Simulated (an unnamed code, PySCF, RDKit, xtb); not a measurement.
# Isomers of C2H9AlSSi, a sample narrowed down, part 2 of 2

A sample of isomers of C2H9AlSSi is drawn. Aim: find which of them has the lowest free energy at 298.15 K, then its properties. The sample is small against all isomers, and the most stable one of this formula need not be in it.

xtb, the unnamed code and PySCF; isolated molecules.

**11. c592a at MP2/def2-TZVPP**

input.yaml

```yaml
crystal:
  periodic: [false, false, false]
  atoms:
    - {symbol: C, position_ang: [-1.727325, 0.114179, -1.027300]}
    - {symbol: C, position_ang: [1.486045, 0.487858, -2.239920]}
    - {symbol: Al, position_ang: [0.009353, -0.603703, -1.556596]}
    - {symbol: S, position_ang: [0.324989, -2.770299, -1.337863]}
    - {symbol: Si, position_ang: [3.120953, 0.300506, -1.331013]}
    - {symbol: H, position_ang: [-1.608238, 0.855825, -0.217514]}
    - {symbol: H, position_ang: [-2.211532, 0.642083, -1.867599]}
    - {symbol: H, position_ang: [-2.421412, -0.663605, -0.671615]}
    - {symbol: H, position_ang: [1.611700, -2.749298, -1.758397]}
    - {symbol: H, position_ang: [1.184116, 1.550328, -2.227928]}
    - {symbol: H, position_ang: [1.660556, 0.217067, -3.298359]}
    - {symbol: H, position_ang: [3.624134, -1.100722, -1.462480]}
    - {symbol: H, position_ang: [4.179013, 1.217957, -1.852829]}
    - {symbol: H, position_ang: [2.943557, 0.585055, 0.126292]}
basis:
  gaussian:
    orbitals: def2-TZVPP
correlation:
  method: mp2
  frozen_orbitals: {H: 0, Al: 5, S: 5, C: 1, Si: 5}
```

Started as:

```
$ dft run input.yaml --threads 2 --pin off --max-ram 5220MiB --events-out events.jsonl --progress --plain --runs-dir runs
```

Standard output, shortened:

```text
Warning: RAYON_NUM_THREADS=2 ignored (pool sized by the plan → 2); use --threads N
Functional definition: HF
  name "HF"
[...]
1783 factors; integrals over basis functions are off by at most 9.5e-4 eV
[...]
mean field -27469.51858558 eV, -1009.4861885118 hartree, gradient 2.6e-6 eV, S^2 0.000000; 0 other end points of the search recorded, 0 dependent functions left out
17 core orbitals not correlated: weight in the atoms' cores, before any rotation towards them, 1.000 or more for the frozen orbitals, at most 0.000 for the correlated occupied ones
reference -27469.51858558 eV, -1009.4861885118 hartree; 15, 15 occupied and 282, 282 virtual orbitals, 1783 factors
second order -20.16543323 eV of doubles, -0.00000000 eV of singles
Total energy: -27489.68401881 eV, -1010.2272545143 hartree
```

Run time: 11 s. Hardware: 2 threads of Intel Xeon Platinum 8488C (Sapphire Rapids), shared host; peak memory 0.91 GiB.

**12. c938d at CCSD(T)/def2-SVP**

input.yaml

```yaml
crystal:
  periodic: [false, false, false]
  atoms:
    - {symbol: C, position_ang: [0.208232, 2.361240, -0.370547]}
    - {symbol: C, position_ang: [1.730564, -0.531885, 0.541815]}
    - {symbol: Al, position_ang: [0.404377, 0.419025, -0.560494]}
    - {symbol: S, position_ang: [2.837439, -0.298651, -0.973147]}
    - {symbol: Si, position_ang: [-0.881769, -1.006960, -2.084267]}
    - {symbol: H, position_ang: [1.065983, 2.812615, 0.155626]}
    - {symbol: H, position_ang: [0.110595, 2.859495, -1.349437]}
    - {symbol: H, position_ang: [-0.699015, 2.610281, 0.208159]}
    - {symbol: H, position_ang: [-1.028048, -0.428550, -3.458741]}
    - {symbol: H, position_ang: [-0.199320, -2.334612, -2.252847]}
    - {symbol: H, position_ang: [-2.268867, -1.306158, -1.600484]}
    - {symbol: H, position_ang: [1.699560, -1.595861, 0.806876]}
    - {symbol: H, position_ang: [2.230040, 0.031736, 1.343107]}
    - {symbol: H, position_ang: [2.429508, -1.395567, -1.653882]}
basis:
  gaussian:
    orbitals: def2-SVP
correlation:
  method: ccsd_t
  frozen_orbitals: {H: 0, Al: 5, S: 5, C: 1, Si: 5}
```

Started as:

```
$ dft run input.yaml --threads 2 --pin off --max-ram 5220MiB --events-out events.jsonl --progress --plain --runs-dir runs
```

Standard output, shortened:

```text
Warning: RAYON_NUM_THREADS=2 ignored (pool sized by the plan → 2); use --threads N
[... 2 set-up lines as earlier in the session ...]
[...]
1248 factors; integrals over basis functions are off by at most 1.2e-3 eV
[...]
mean field -27456.38912700 eV, -1009.0036898082 hartree, gradient 1.2e-6 eV, S^2 0.000000; 0 other end points of the search recorded, 0 dependent functions left out
17 core orbitals not correlated: weight in the atoms' cores, before any rotation towards them, 1.000 or more for the frozen orbitals, at most 0.000 for the correlated occupied ones
reference -27456.38912700 eV, -1009.0036898082 hartree; 15, 15 occupied and 95, 95 virtual orbitals, 1248 factors
second order -16.07238114 eV of doubles, -0.00000000 eV of singles
cycle   1  -17.54441082 eV  change    -1.5e0 eV  update   9.9e-2
[...]
cycle   9  -18.18722468 eV  change    8.9e-6 eV  update   1.8e-5
perturbative correction -0.55380206 eV, -0.0203518504 hartree
Total energy: -27475.13015374 eV, -1009.6924098379 hartree
```

It took 17 s on 2 threads of Intel Xeon Platinum 8488C (Sapphire Rapids), shared host; peak memory 0.68 GiB.

**13. Free energies and the winner**

Energies in kcal/mol from c592a; G adds the thermal terms to the CCSD(T)/def2-SVP + MP2/def2-TZVPP - MP2/def2-SVP energy. The columns left of the relaxed level are at the tight-binding geometries.

| label | SMILES | spin | GFN2-xTB | HF/STO-3G | r2SCAN-D4/def2-SVP | B3LYP-D3(BJ)/def2-SVP | HF/def2-SVP | MP2/def2-SVP | CCSD(T)/def2-SVP + MP2/def2-TZVPP - MP2/def2-SVP | G | share at equilibrium | T1 |
| --- | --- | --- | --- | --- | --- | --- | --- | --- | --- | --- | --- | --- |
| c592a | [CH3][Al]([SH])[CH2][SiH3] | singlet | 0.0 | 0.0 | 0.0 | 0.0 | 0.0 | 0.0 | 0.0 | 0.0 | 100.0 % | 0.011 |
| c984d | [SiH3][CH2][AlH]1[CH2][SH]1 ‡ | singlet | 23.3 | 41.6 | 40.2 | 37.7 | 42.4 | 39.4 | 37.9 | 37.8 | < 0.1 % | 0.011 |
| c938d | [CH3][Al]1([SiH3])[CH2][SH]1 ‡ | singlet | 31.2 | 40.4 | 39.1 | 37.5 | 43.7 | 41.0 | 38.2 | 38.2 | < 0.1 % | 0.011 |

‡ marks the bonded skeleton alone, with all bonds drawn single: no Lewis structure was assigned that passes a check against the bond lengths.

Lowest found: c592a, `[CH3][Al]([SH])[CH2][SiH3]`, a singlet. Bond lengths: C1–Al3 1.952 Å, C2–Al3 1.959 Å, Al3–S4 2.200 Å, C2–Si5 1.880 Å, C1–H6 1.105 Å, C1–H7 1.104 Å, C1–H8 1.101 Å, S4–H9 1.354 Å, C2–H10 1.105 Å, C2–H11 1.106 Å, Si5–H12 1.495 Å, Si5–H13 1.494 Å, Si5–H14 1.495 Å. Some angles: C1–Al3–C2 124.1°, C1–Al3–S4 117.6°, C2–Al3–S4 118.4°, Al3–C2–Si5 115.6°, Al3–C1–H6 110.5°, Al3–C1–H7 111.1°, Al3–C1–H8 112.9°, Al3–C2–H10 109.0°, Al3–C2–H11 108.4°, Si5–C2–H10 109.2°.

```xyz
14

C    -1.7273    0.1142   -1.0273
C     1.4860    0.4879   -2.2399
Al    0.0094   -0.6037   -1.5566
S     0.3250   -2.7703   -1.3379
Si    3.1210    0.3005   -1.3310
H    -1.6082    0.8558   -0.2175
H    -2.2115    0.6421   -1.8676
H    -2.4214   -0.6636   -0.6716
H     1.6117   -2.7493   -1.7584
H     1.1841    1.5503   -2.2279
H     1.6606    0.2171   -3.2984
H     3.6241   -1.1007   -1.4625
H     4.1790    1.2180   -1.8528
H     2.9436    0.5851    0.1263
```

**14. Density, orbitals and dipole (PBE0/def2-SVPD)**

input.yaml

```yaml
crystal:
  periodic: [false, false, false]
  atoms:
    - {symbol: C, position_ang: [-1.727325, 0.114179, -1.027300]}
    - {symbol: C, position_ang: [1.486045, 0.487858, -2.239920]}
    - {symbol: Al, position_ang: [0.009353, -0.603703, -1.556596]}
    - {symbol: S, position_ang: [0.324989, -2.770299, -1.337863]}
    - {symbol: Si, position_ang: [3.120953, 0.300506, -1.331013]}
    - {symbol: H, position_ang: [-1.608238, 0.855825, -0.217514]}
    - {symbol: H, position_ang: [-2.211532, 0.642083, -1.867599]}
    - {symbol: H, position_ang: [-2.421412, -0.663605, -0.671615]}
    - {symbol: H, position_ang: [1.611700, -2.749298, -1.758397]}
    - {symbol: H, position_ang: [1.184116, 1.550328, -2.227928]}
    - {symbol: H, position_ang: [1.660556, 0.217067, -3.298359]}
    - {symbol: H, position_ang: [3.624134, -1.100722, -1.462480]}
    - {symbol: H, position_ang: [4.179013, 1.217957, -1.852829]}
    - {symbol: H, position_ang: [2.943557, 0.585055, 0.126292]}
basis:
  gaussian: {orbitals: def2-SVPD}
hamiltonian: {xc: pbe0}
output: {forces: true, orbitals: {seedname: orbitals}}
```

Started as:

```
$ dft run input.yaml --threads 2 --pin off --max-ram 5220MiB --events-out events.jsonl --progress --plain --runs-dir runs
```

Standard output, shortened:

```text
Warning: RAYON_NUM_THREADS=2 ignored (pool sized by the plan → 2); use --threads N
Functional definition: PBE0
  name "PBE0"
[...]
1679 factors; their error is unknown
[...]
mean field -27510.36465411 eV, -1010.9872538438 hartree, gradient 2.1e-5 eV, S^2 0.000000; 0 other end points of the search recorded, 0 dependent functions left out
[...]
reference -27510.36470339 eV, -1010.9872556545 hartree; 32, 32 occupied and 155, 155 virtual orbitals, 1679 factors
[...]
Atom 9 at     1.184116     1.550328    -2.227928 Å, force     0.008019    -0.029778    -0.005146 eV/Å
Atom 10 at     1.660556     0.217067    -3.298359 Å, force    -0.000934     0.009690     0.033051 eV/Å
Atom 11 at     3.624134    -1.100722    -1.462480 Å, force     0.016482    -0.029704    -0.005081 eV/Å
Atom 12 at     4.179013     1.217957    -1.852829 Å, force     0.014225     0.021932    -0.015085 eV/Å
Atom 13 at     2.943557     0.585055     0.126292 Å, force     0.007830     0.009990     0.032040 eV/Å
Dipole moment:    -0.074794     0.358355    -0.181208 e Å
```

Wall time 8.1 s (2 threads of Intel Xeon Platinum 8488C (Sapphire Rapids), shared host); peak memory 0.62 GiB.

**15. Electronic excitations (TD-PBE0/def2-SVPD)**

An in-house driver calls PySCF's response routines at TD-PBE0/def2-SVPD; it has no typed input.

Standard output:

```text
coarse grid: 12624 points
cycle   1  E = -1010.8045672956  dE = -6.236e-02  |g| = 4.920e-01  |ddm| = 4.015e+00
cycle   2  E = -1010.7857623011  dE =  1.880e-02  |g| = 5.506e-01  |ddm| = 1.346e+00
cycle   3  E = -1010.8717216980  dE = -8.596e-02  |g| = 3.584e-02  |ddm| = 6.994e-01
cycle   4  E = -1010.8720082445  dE = -2.865e-04  |g| = 2.171e-02  |ddm| = 9.078e-02
cycle   5  E = -1010.8721584522  dE = -1.502e-04  |g| = 3.153e-03  |ddm| = 3.557e-02
cycle   6  E = -1010.8721612411  dE = -2.789e-06  |g| = 1.066e-03  |ddm| = 6.331e-03
final grid: 106328 points
cycle   7  E = -1010.9873780326  dE = -1.224e-05  |g| = 7.492e-03  |ddm| = 5.443e-02
cycle   8  E = -1010.9873682506  dE =  9.782e-06  |g| = 9.428e-03  |ddm| = 2.145e-02
cycle   9  E = -1010.9873939569  dE = -2.571e-05  |g| = 4.068e-04  |ddm| = 1.197e-02
cycle  10  E = -1010.9873940073  dE = -5.046e-08  |g| = 1.275e-04  |ddm| = 8.007e-04
cycle  11  E = -1010.9873940116  dE = -4.272e-09  |g| = 3.818e-05  |ddm| = 1.888e-04
cycle  12  E = -1010.9873940120  dE = -4.145e-10  |g| = 7.336e-06  |ddm| = 6.895e-05
converged SCF energy = -1010.9873940120

Static polarisability (au): isotropic 101.487, principal 84.942 105.087 114.433

Singlet excitations
state   eV       nm        f      main configurations
  1   5.8666    211.3   0.04346   H->L 0.59, H-1->L 0.37
  2   5.9468    208.5   0.03006   H-1->L 0.60, H->L 0.35
  3   6.0009    206.6   0.05245   H->L+1 0.93
  4   6.2630    198.0   0.00254   H-2->L 0.95
  5   6.4923    191.0   0.10408   H-1->L+1 0.95
  6   6.5602    189.0   0.00367   H->L+2 0.77, H->L+4 0.09
  7   6.8818    180.2   0.14217   H-2->L+1 0.94
  8   7.3446    168.8   0.02336   H->L+4 0.78, H->L+2 0.10

Triplet excitations (Tamm-Dancoff, eV): 5.0902 5.5778 5.6962
```

The roots found:

| excited state | energy (eV) | strength |
| --- | --- | --- |
| 1 | 5.867 | 0.0435 |
| 2 | 5.947 | 0.0301 |
| 3 | 6.001 | 0.0524 |
| 4 | 6.263 | 0.0025 |
| 5 | 6.492 | 0.1041 |
| 6 | 6.560 | 0.0037 |
| 7 | 6.882 | 0.1422 |
| 8 | 7.345 | 0.0234 |

**16. NMR shieldings (GIAO PBE0/pcSseg-1)**

An in-house driver calls PySCF's response routines at GIAO PBE0/pcSseg-1; it has no typed input.

Standard output:

```text
coarse grid: 12624 points
cycle   1  E = -1011.1746837091  dE = -2.836e-02  |g| = 5.160e-01  |ddm| = 3.247e+00
cycle   2  E = -1011.1557229932  dE =  1.896e-02  |g| = 5.812e-01  |ddm| = 9.814e-01
cycle   3  E = -1011.2467155189  dE = -9.099e-02  |g| = 3.555e-02  |ddm| = 5.450e-01
cycle   4  E = -1011.2469585025  dE = -2.430e-04  |g| = 2.386e-02  |ddm| = 7.104e-02
cycle   5  E = -1011.2471188699  dE = -1.604e-04  |g| = 2.751e-03  |ddm| = 2.936e-02
cycle   6  E = -1011.2471201328  dE = -1.263e-06  |g| = 1.375e-03  |ddm| = 3.758e-03
final grid: 106328 points
cycle   7  E = -1011.2765500487  dE = -1.205e-05  |g| = 7.800e-03  |ddm| = 1.876e-02
cycle   8  E = -1011.2765404381  dE =  9.611e-06  |g| = 9.724e-03  |ddm| = 1.587e-02
cycle   9  E = -1011.2765657253  dE = -2.529e-05  |g| = 3.677e-04  |ddm| = 9.145e-03
cycle  10  E = -1011.2765657560  dE = -3.063e-08  |g| = 1.423e-04  |ddm| = 5.247e-04
cycle  11  E = -1011.2765657612  dE = -5.252e-09  |g| = 3.232e-05  |ddm| = 1.408e-04
cycle  12  E = -1011.2765657615  dE = -2.556e-10  |g| = 9.022e-06  |ddm| = 3.966e-05
converged SCF energy = -1011.2765657615

GIAO shielding tensors (ppm)
atom      isotropic    diamagn.    paramagn.     s11        s22        s33       span
  0 C      192.355     253.048     -60.693    185.852    193.415    197.799     11.948
  1 C      196.690     257.173     -60.483    185.877    198.257    205.937     20.060
  2 Al     286.167     799.555    -513.388    227.879    301.870    328.751    100.872
  3 S      664.724    1059.012    -394.287    535.834    716.730    741.608    205.774
  4 Si     422.602     879.165    -456.563    391.344    408.776    467.685     76.341
  5 H       31.395      32.363      -0.968     27.119     28.699     38.366     11.246
  6 H       31.402      29.351       2.051     27.154     28.384     38.668     11.514
  7 H       31.237      30.429       0.808     26.222     29.164     38.325     12.103
  8 H       29.838      30.780      -0.943     22.454     28.010     39.049     16.595
  9 H       31.688      32.332      -0.643     26.346     29.237     39.482     13.136
 10 H       31.873      28.785       3.087     27.641     28.711     39.266     11.625
 11 H       27.343      29.281      -1.939     23.386     27.249     31.393      8.007
 12 H       27.119      27.587      -0.468     23.517     24.673     33.169      9.652
 13 H       27.392      29.695      -2.303     23.961     25.857     32.358      8.397
```

Isotropic shieldings, averaged over atoms that the bond graph makes equivalent (absolute, not shifts):

| atoms | shielding (ppm) |
| --- | --- |
| C1 | 192.4 |
| C2 | 196.7 |
| Al3 | 286.2 |
| S4 | 664.7 |
| Si5 | 422.6 |
| H6, H7, H8 | 31.34 |
| H9 | 29.84 |
| H10, H11 | 31.78 |
| H12, H13, H14 | 27.28 |

**17. The cation at the same geometry (PBE0/def2-SVPD)**

Changes to input.yaml since step 14:

```diff
@@ -1 +1,4 @@
+basis:
+  gaussian:
+    orbitals: def2-SVPD
 crystal:
@@ -17,5 +20,7 @@
     - {symbol: H, position_ang: [2.943557, 0.585055, 0.126292]}
-basis:
-  gaussian: {orbitals: def2-SVPD}
-hamiltonian: {xc: pbe0}
-output: {forces: true, orbitals: {seedname: orbitals}}
+hamiltonian:
+  xc: {name: PBE0}
+magnetization:
+  spin_polarized: true
+  initial_magnetization: 1
+total_charge: 1
```

Started as:

```
$ dft run input.yaml --threads 2 --pin off --max-ram 5220MiB --events-out events.jsonl --progress --plain --runs-dir runs
```

Standard output, shortened:

```text
Warning: RAYON_NUM_THREADS=2 ignored (pool sized by the plan → 2); use --threads N
[... 2 set-up lines as earlier in the session ...]
[...]
1679 factors; their error is unknown
[...]
mean field -27500.86130715 eV, -1010.6380122844 hartree, gradient 2.3e-5 eV, S^2 0.758975; 7 other end points of the search recorded, 0 dependent functions left out
reference -27500.86135768 eV, -1010.6380141415 hartree; 32, 31 occupied and 155, 156 virtual orbitals, 1679 factors
Total energy: -27500.86135768 eV, -1010.6380141415 hartree
```

It took 28 s on 2 threads of Intel Xeon Platinum 8488C (Sapphire Rapids), shared host; peak memory 0.82 GiB.

Difference from the parent: 9.50 eV.

**18. The anion at the same geometry (PBE0/def2-SVPD)**

Changes to input.yaml since step 17:

```diff
@@ -1,4 +1 @@
-basis:
-  gaussian:
-    orbitals: def2-SVPD
 crystal:
@@ -20,4 +17,9 @@
     - {symbol: H, position_ang: [2.943557, 0.585055, 0.126292]}
+basis:
+  gaussian:
+    orbitals: def2-SVPD
 hamiltonian:
   xc: {name: PBE0}
+scf:
+  lower_state_search: off
 magnetization:
@@ -25,2 +27,2 @@
   initial_magnetization: 1
-total_charge: 1
+total_charge: -1
```

Started as:

```
$ dft run input.yaml --threads 2 --pin off --max-ram 5220MiB --events-out events.jsonl --progress --plain --runs-dir runs
```

Standard output, shortened:

```text
Warning: RAYON_NUM_THREADS=2 ignored (pool sized by the plan → 2); use --threads N
[... 2 set-up lines as earlier in the session ...]
[...]
1679 factors; their error is unknown
[...]
mean field -27509.85127273 eV, -1010.9683874260 hartree, gradient 3.9e-6 eV, S^2 0.750853; 0 other end points of the search recorded, 0 dependent functions left out
reference -27509.85132203 eV, -1010.9683892378 hartree; 33, 32 occupied and 154, 155 virtual orbitals, 1679 factors
Total energy: -27509.85132203 eV, -1010.9683892378 hartree
Checks for a lower state left out: stability, starts, cluster_reference, orbital_swaps, neighbouring_geometries, increment
```

It took 14 s on 2 threads of Intel Xeon Platinum 8488C (Sapphire Rapids), shared host; peak memory 0.72 GiB.

Parent less the species with the added electron: -0.51 eV. The extra electron isn't bound at this geometry, so the number measures the basis, not the molecule.

**19. The triplet at the same geometry (PBE0/def2-SVPD)**

Changes to input.yaml since step 18:

```diff
@@ -20,9 +20,6 @@
     orbitals: def2-SVPD
-hamiltonian:
-  xc: {name: PBE0}
-scf:
-  lower_state_search: off
 magnetization:
   spin_polarized: true
-  initial_magnetization: 1
-total_charge: -1
+  initial_magnetization: 2
+hamiltonian:
+  xc: pbe0
```

Started as:

```
$ dft run input.yaml --threads 2 --pin off --max-ram 5220MiB --events-out events.jsonl --progress --plain --runs-dir runs
```

Standard output, shortened:

```text
Warning: RAYON_NUM_THREADS=2 ignored (pool sized by the plan → 2); use --threads N
[... 2 set-up lines as earlier in the session ...]
[...]
1679 factors; their error is unknown
[...]
mean field -27505.07455460 eV, -1010.7928462725 hartree, gradient 1.0e-5 eV, S^2 2.006162; 8 other end points of the search recorded, 0 dependent functions left out
reference -27505.07460801 eV, -1010.7928482352 hartree; 33, 31 occupied and 154, 156 virtual orbitals, 1679 factors
Total energy: -27505.07460801 eV, -1010.7928482352 hartree
```

Run time: 32 s. Hardware: 2 threads of Intel Xeon Platinum 8488C (Sapphire Rapids), shared host; peak memory 0.88 GiB.

It lies 5.29 eV above the singlet.

**20. Results**

What follows sums up all 2 parts.

```
                                           quantity                                                                                value
                             lowest structure found                                                  [CH3][Al]([SH])[CH2][SiH3], singlet
                                      next finalist                    [SiH3][CH2][AlH]1[CH2][SH]1 ‡, singlet, 37.8 kcal/mol higher in G
          share at equilibrium, among the finalists                                                                              100.0 %
                                             funnel  16 starts, 14 minima at GFN2-xTB, 10 screening runs, 1 rescued, 3 relaxed, 3 ranked
                     dipole moment (PBE0/def2-SVPD)                                                                               1.96 D
                       HOMO energy (PBE0/def2-SVPD)                                                                             -7.57 eV
                       LUMO energy (PBE0/def2-SVPD)                                                                             -0.71 eV
                     HOMO–LUMO gap (PBE0/def2-SVPD)                                                                              6.87 eV
              lowest excitation (TD-PBE0/def2-SVPD)                                                                  5.87 eV (f = 0.043)
       strongest of the states computed, same level                                                                  6.88 eV (f = 0.142)
lowest triplet excitation, same level, Tamm-Dancoff                                                                              5.09 eV
                         vertical ionisation energy                                                                              9.50 eV
                         vertical electron affinity                                   -0.51 eV (unbound: the value depends on the basis)
                      vertical triplet less singlet                                                                             +5.29 eV
```

The search ends on `[CH3][Al]([SH])[CH2][SiH3]`. The margin of 37.8 kcal/mol over the next finalist is beyond the usual error of the last level; it says nothing of structures that weren't ranked. GFN2-xTB, HF/STO-3G, r2SCAN-D4/def2-SVP, B3LYP-D3(BJ)/def2-SVP, HF/def2-SVP and MP2/def2-SVP already put its bonding pattern lowest among the structures in one piece. 6 minima inside the window were never screened. Lowest found is not proven lowest: the search is finite, and each finalist counts with one conformer. Only 4 drawn patterns were tried, so whole families of isomers are missing, and the result ranks this sample alone. The lowest isomer need not be the one that is made and kept in a bottle, which depends on barriers.

‡ marks the bonded skeleton alone, with all bonds drawn single: no Lewis structure was assigned that passes a check against the bond lengths.
